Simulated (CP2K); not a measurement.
# MP2/cc-pVDZ run of BBrCl2 (bromodichloroborane)

Aim: the vertical ionisation energy of BBrCl2 (bromodichloroborane) at MP2/cc-pVDZ, from 2 runs. 

The calculation is run with CP2K 2026.2.

2 further runs of the same task are left out: 2 that didn't finish.

**1. The system as given**

BBrCl2: 4 atoms, total charge 0, spin state singlet. SMILES: `ClB(Cl)Br`. The coordinates come from a PBE0-D4/def2-TZVP relaxation.

Bond lengths: Cl1–B2 1.735 Å, B2–Cl3 1.735 Å, B2–Br4 1.901 Å. Angles: Cl1–B2–Cl3 120.1°, Cl1–B2–Br4 119.9°, Cl3–B2–Br4 119.9°.

**2. A single-point energy at MP2/cc-pVDZ**

Input file qs.inp:

```
&GLOBAL
   PROJECT_NAME qs
   RUN_TYPE ENERGY
   PRINT_LEVEL MEDIUM
&END GLOBAL

&FORCE_EVAL
   METHOD Quickstep
   &DFT
      BASIS_SET_FILE_NAME ./cc_pvdz.basis
      POTENTIAL_FILE_NAME POTENTIAL
      CHARGE 0
      MULTIPLICITY 1
      ! Quickstep
      &QS
         METHOD GAPW
         EPS_DEFAULT 1.0E-10
      &END QS
      ! real-space grids
      &MGRID
         CUTOFF 280
         REL_CUTOFF 50
         NGRIDS 4
      &END MGRID
      &POISSON
         PERIODIC NONE
         POISSON_SOLVER MULTIPOLE
      &END POISSON
      &SCF
         SCF_GUESS ATOMIC
         EPS_SCF 1.0E-05
         MAX_SCF 40
         &OT ON
            MINIMIZER DIIS
            PRECONDITIONER FULL_ALL
         &END OT
         &OUTER_SCF
            EPS_SCF 1.0E-05
            MAX_SCF 5
         &END OUTER_SCF
      &END SCF
      &XC
         &XC_FUNCTIONAL NONE
         &END XC_FUNCTIONAL
         ! exact exchange
         &HF
            FRACTION 1
            &SCREENING
               EPS_SCHWARZ 1.0E-10
               SCREEN_ON_INITIAL_P F
            &END SCREENING
            &INTERACTION_POTENTIAL
               POTENTIAL_TYPE COULOMB
            &END INTERACTION_POTENTIAL
            &MEMORY
               MAX_MEMORY 1050
            &END MEMORY
         &END HF
         ! correlation from orbitals
         &WF_CORRELATION
            &MP2
               METHOD DIRECT_CANONICAL
            &END MP2
            MEMORY 900
         &END WF_CORRELATION
      &END XC
      ! extra output
      &PRINT
         &MOMENTS
            PERIODIC F
            REFERENCE COM
            MAX_MOMENT 1
         &END MOMENTS
         &MO_CUBES
            NLUMO 2
            NHOMO -1
            WRITE_CUBE F
         &END MO_CUBES
         &LOWDIN ON
         &END LOWDIN
         &HIRSHFELD OFF
         &END HIRSHFELD
      &END PRINT
   &END DFT
   ! structure
   &SUBSYS
      ! box in angstrom
      &CELL
         ABC [angstrom] 8.6 9.7 9.7
         PERIODIC NONE
      &END CELL
      &COORD
         Cl     0.582100     0.666000     1.510800
         B      0.037200    -0.038100     0.022100
         Cl     0.444300    -1.679200    -0.365600
         Br    -1.008100     0.991100    -1.187600
      &END COORD
      &TOPOLOGY
         &CENTER_COORDINATES
         &END CENTER_COORDINATES
      &END TOPOLOGY
      &KIND Cl
         BASIS_SET cc-pVDZ
         POTENTIAL ALL
         LEBEDEV_GRID 194
         RADIAL_GRID 100
      &END KIND
      &KIND B
         BASIS_SET cc-pVDZ
         POTENTIAL ALL
         LEBEDEV_GRID 194
         RADIAL_GRID 100
      &END KIND
      &KIND Br
         BASIS_SET cc-pVDZ
         POTENTIAL ALL
         LEBEDEV_GRID 194
         RADIAL_GRID 100
      &END KIND
   &END SUBSYS
&END FORCE_EVAL
```

Started as:

```bash
OMP_NUM_THREADS=1 cp2k.psmp -i qs.inp -o qs.out
```

What it wrote:

```text
CP2K| version string:                                       CP2K version 2026.2
 CP2K| Input file name                                                    qs.inp

 GLOBAL| Basis set file name                                     ./cc_pvdz.basis
 GLOBAL| Potential file name                                           POTENTIAL
 GLOBAL| Coordinate file name                                      __STD_INPUT__
 GLOBAL| Method name                                                        CP2K
 GLOBAL| Project name                                                         qs
 GLOBAL| Run type                                                         ENERGY
 GLOBAL| FFT library                                                       FFTW3
 GLOBAL| Diagonalization library                                       ScaLAPACK
 GLOBAL| Global print level                                               MEDIUM
 GLOBAL| Total number of message passing processes                             1
 GLOBAL| Number of threads for this process                                    1
 GLOBAL| CPU model name                                                  UNKNOWN

 CELL| Volume [angstrom^3]:                                           809.174000
 CELL| Vector a [angstrom]:       8.600     0.000     0.000   |a| =     8.600000
 CELL| Vector b [angstrom]:       0.000     9.700     0.000   |b| =     9.700000
 CELL| Vector c [angstrom]:       0.000     0.000     9.700   |c| =     9.700000
 CELL| Angle (b,c), alpha [degree]:                                    90.000000
 CELL| Angle (a,c), beta  [degree]:                                    90.000000
 CELL| Angle (a,b), gamma [degree]:                                    90.000000
 CELL| Numerically orthorhombic:                                             YES
 CELL| Periodicity                                                          NONE

 GENERATE|  Preliminary Number of Bonds generated:                             0
 GENERATE|  Achieved consistency in connectivity generation.

 PW_GRID| Information for grid number                                          1
 PW_GRID| Cutoff [a.u.]                                                     33.8
 PW_GRID| spherical cutoff:                                                   NO
 PW_GRID|   Bounds   1              0      49                Points:          50
 PW_GRID|   Bounds   2              0      49                Points:          50
 PW_GRID|   Bounds   3              0      49                Points:          50
 PW_GRID| Volume element (a.u.^3)  0.4368E-01     Volume (a.u.^3)      5460.5769
 PW_GRID| Grid span                                                    HALFSPACE

 DFT| Spin restricted Kohn-Sham (RKS) calculation                            RKS
 DFT| Multiplicity                                                             1
 DFT| Number of spin states                                                    1
 DFT| Charge                                                                   0
 DFT| Self-interaction correction (SIC)                                       NO
 DFT| Cutoffs: density                                              1.000000E-10
 DFT|          gradient                                             1.000000E-10
 DFT|          tau                                                  1.000000E-10
 DFT|          cutoff_smoothing_range                               0.000000E+00
 DFT| XC density smoothing                                                  NONE
 DFT| XC derivatives                                                          PW

 FUNCTIONAL| NO EXCHANGE-CORRELATION FUNCTIONAL USED.

 QS| Method:                                                                GAPW
 QS| Density plane wave grid type                        NON-SPHERICAL FULLSPACE
 QS| Number of grid levels:                                                    4
 QS| Density cutoff [a.u.]:                                                140.0
 QS| Multi grid cutoff [a.u.]: 1) grid level                               140.0
 QS|                           2) grid level                                46.7
 QS|                           3) grid level                                15.6
 QS|                           4) grid level                                 5.2
 QS| Grid level progression factor:                                          3.0
 QS| Relative density cutoff [a.u.]:                                        25.0
 QS| Interaction thresholds: eps_pgf_orb:                                1.0E-05
 QS|                         eps_filter_matrix:                          0.0E+00
 QS|                         eps_core_charge:                            1.0E-12
 QS|                         eps_rho_gspace:                             1.0E-10
 QS|                         eps_rho_rspace:                             1.0E-10
 QS|                         eps_gvg_rspace:                             1.0E-05
 QS|                         eps_ppl:                                    1.0E-02
 QS|                         eps_ppnl:                                   1.0E-07
 QS| GAPW|      One center basis from orbital basis primitives
 QS| GAPW|                   eps_fit:                                    1.0E-04
 QS| GAPW|                   eps_iso:                                    1.0E-12
 QS| GAPW|                   eps_svd:                                    1.0E-08
 QS| GAPW|                   eps_cpc:                                    1.0E-10
 QS| GAPW|   atom-r-grid: quadrature:                                     GC_LOG
 QS| GAPW|      atom-s-grid:  max l :                                          4
 QS| GAPW|      max_l_rho0 :                                                   2

 ATOMIC KIND INFORMATION
[... 201 lines left out ...]
  Step     Update method      Time    Convergence         Total energy    Change
[... 3 lines left out ...]
 POWELL| Error in trust region
 POWELL| Error in trust region
[... 2 lines left out ...]
  Decoupling Energy:                                               0.0065425649
[... 3 lines left out ...]
  Decoupling Energy:                                               0.0049836824
[... 3 lines left out ...]
  Decoupling Energy:                                               0.0027917354
[... 3 lines left out ...]
  Decoupling Energy:                                               0.0021427992
[... 3 lines left out ...]
  Decoupling Energy:                                               0.0011301475
[... 3 lines left out ...]
  Decoupling Energy:                                               0.0008374274
[... 3 lines left out ...]
  Decoupling Energy:                                               0.0006622168
[... 3 lines left out ...]
  Decoupling Energy:                                               0.0005576924
[... 3 lines left out ...]
  Decoupling Energy:                                               0.0005341038
[... 3 lines left out ...]
  Decoupling Energy:                                               0.0005144969
[... 3 lines left out ...]
  Decoupling Energy:                                               0.0004824573
[... 3 lines left out ...]
  Decoupling Energy:                                               0.0004252209
[... 3 lines left out ...]
  Decoupling Energy:                                               0.0003597870
[... 3 lines left out ...]
  Decoupling Energy:                                               0.0003126366
[... 3 lines left out ...]
  Decoupling Energy:                                               0.0002946303
[... 3 lines left out ...]
  Decoupling Energy:                                               0.0002550660
[... 3 lines left out ...]
  Decoupling Energy:                                               0.0002356001
[... 3 lines left out ...]
  Decoupling Energy:                                               0.0002003085
[... 3 lines left out ...]
  Decoupling Energy:                                               0.0001777282
[... 3 lines left out ...]
  Decoupling Energy:                                               0.0001591282
[... 14 lines left out ...]
  Hartree energy:                                             149.71724155213838
[... 1 line left out ...]
  Hartree-Fock Exchange energy:                              -148.67276814345590
[... 6 lines left out ...]
  outer SCF iter =    1 RMS gradient =   0.17E-02 energy =      -3516.0401318039
[... 14 lines left out ...]
  Decoupling Energy:                                               0.0001580952
[... 3 lines left out ...]
  Decoupling Energy:                                               0.0000418921
[... 3 lines left out ...]
  Decoupling Energy:                                               0.0000364173
[... 3 lines left out ...]
  Decoupling Energy:                                               0.0000383306
[... 3 lines left out ...]
  Decoupling Energy:                                               0.0000384076
[... 2 lines left out ...]
  *** SCF run converged in     9 steps ***

  Electronic density on regular grids:        -36.8337644062       37.1662355938
  Core density on regular grids:               74.0000000000        0.0000000000
  Hard and soft densities (Lebedev):          -82.7411235980      -45.5748887260
  Total Rho_soft + Rho1_hard - Rho1_soft      -73.9999992782
  Total charge density (r-space):               0.0000007218
  Total Rho_soft + Rho0_soft (g-space):         0.0000003513

  Overlap energy of the core charge distribution:               0.00000485890783
  Self energy of the core charge distribution:              -1105.06943044822697
  Core Hamiltonian energy:                                  -2613.28943830849676
  Hartree energy:                                             149.71606062225848
  Exchange-correlation energy:                                  0.00000000000000
  Hartree-Fock Exchange energy:                              -148.71288831803395

  GAPW| Exc from hard and soft atomic rho1:                     0.00000000000000
  GAPW| local Eh = 1 center integrals:                        201.15580510790585

  Total energy:                                             -3516.19988648568551

  outer SCF iter =    2 RMS gradient =   0.72E-05 energy =      -3516.1998864857
  outer SCF loop converged in   2 iterations or   49 steps

 !-----------------------------------------------------------------------------!
                     Mulliken Population Analysis

 #  Atom  Element  Kind  Atomic population                           Net charge
       1     Cl       1         17.098359                             -0.098359
       2     B        2          4.697267                              0.302733
       3     Cl       1         17.097937                             -0.097937
       4     Br       3         35.106437                             -0.106437
 # Total charge                             74.000000                  0.000000

 !-----------------------------------------------------------------------------!

 LOWDIN POPULATION ANALYSIS

 #  Atom  Element  Kind  Atomic population                           Net charge
       1     Cl       1         16.886406                              0.113594
       2     B        2          5.342530                             -0.342530
       3     Cl       1         16.886173                              0.113827
       4     Br       3         34.884891                              0.115109
 # Total charge                             74.000000                  0.000000

 ELECTRIC/MAGNETIC MOMENTS
  Reference Point [Bohr]              8.01667656     10.31646502      8.22777136
  Charges
    Electronic=    -74.00000000    Core=    74.00000000    Total=     0.00000000
  Dipoles are based on the traditional operator.
  Dipole moment [Debye]
    X=  0.3463651E-01 Y= -0.3884378E-01 Z=  0.4054903E-01  Total=      0.0659754

  Eigenvalues of the occupied subspace spin            1
 ---------------------------------------------
    -490.08914349   -104.85508454   -104.85499010    -65.22596329
     -58.58248511    -58.58183117    -58.58156512    -10.58413403
     -10.58401876     -9.87475887     -8.05129763     -8.05118484
[... 5 lines of this table left out ...]
      -0.48090175     -0.47675619     -0.47565349     -0.44192430
      -0.42651428
 Fermi Energy [eV] :  -11.606044

  Using OT eigensolver for additional unoccupied orbitals spin            1
  Lowest Eigenvalues of the unoccupied subspace spin            1
 -----------------------------------------------------
 OT| Eigensolver reached convergence in 113 iterations
       0.07933415      0.18708510

 HOMO - LUMO gap [eV] :   13.764836

 MP2 section
 -----------

  Used number of processes per group:                                          1
  Maximum allowed memory usage per MPI process:                       900.00 MiB
  Available memory per MPI process for MP2:                           476.00 MiB

  Canonical Direct Methods:
  Maximum used batch size:                                                    37
  Number of integral recomputations:                                           1

  Total MP2 Time=                                                      33.183964
  MP2 Coulomb Energy =                                         -0.35809094706543
  MP2 Exchange Energy =                                         0.21347117078927
  MP2 Energy SO component (singlet) =                          -0.35809094706543
  MP2 Energy SS component (triplet) =                          -0.14461977627616
  Scaling factor SO                 =                           1.00000000000000
  Scaling factor SS                 =                           1.00000000000000
  Second order perturbation energy  =                          -0.50271072334159

 ENERGY| Total FORCE_EVAL ( QS ) energy [hartree]          -3516.702597209027317

 MEMORY| Estimated peak process memory [MiB]                                 476

 -------------------------------------------------------------------------------
 ----                             MULTIGRID INFO                            ----
 -------------------------------------------------------------------------------
 count for grid        1:         210901          cutoff [a.u.]          140.00
 count for grid        2:           7008          cutoff [a.u.]           46.67
 count for grid        3:           4363          cutoff [a.u.]           15.56
 count for grid        4:            151          cutoff [a.u.]            5.19
 total gridlevel count  :         222423

 -------------------------------------------------------------------------------
 -                                                                             -
 -                                T I M I N G                                  -
 -                                                                             -
 -------------------------------------------------------------------------------
 SUBROUTINE                       CALLS  ASD         SELF TIME        TOTAL TIME
                                MAXIMUM       AVERAGE  MAXIMUM  AVERAGE  MAXIMUM
 CP2K                                 1  1.0    0.010    0.010   78.674   78.674
 qs_energies                          1  2.0    0.000    0.000   78.399   78.399
 scf_env_do_scf                       1  3.0    0.000    0.000   44.591   44.591
 qs_ks_update_qs_env                 51  5.0    0.000    0.000   40.475   40.475
 rebuild_ks_matrix                   49  6.0    0.000    0.000   40.473   40.473
 qs_ks_build_kohn_sham_matrix        49  7.0    0.007    0.007   40.473   40.473
 mp2_main                             1  3.0    0.000    0.000   33.186   33.186
 mp2_direct_energy                    1  4.0    0.000    0.000   33.184   33.184
 mp2_canonical_direct_single_ba       1  5.0   32.674   32.674   33.184   33.184
 hfx_ks_matrix                       49  8.0    0.001    0.001   32.454   32.454
 integrate_four_center               49  9.0    0.009    0.009   32.450   32.450
 init_scf_loop                        2  4.0    0.000    0.000   31.437   31.437
 integrate_four_center_main          49 10.0    0.006    0.006   28.955   28.955
 integrate_four_center_bin           49 11.0   28.949   28.949   28.949   28.949
 scf_env_do_scf_inner_loop           49  4.0    0.004    0.004   13.153   13.153
 -------------------------------------------------------------------------------

 -------------------------------------------------------------------------------
```

Run time: 79 s. Hardware: 1 thread of Arm Neoverse V1, shared host; peak memory 0.53 GiB.

(Part 1 of 2 ends here.)
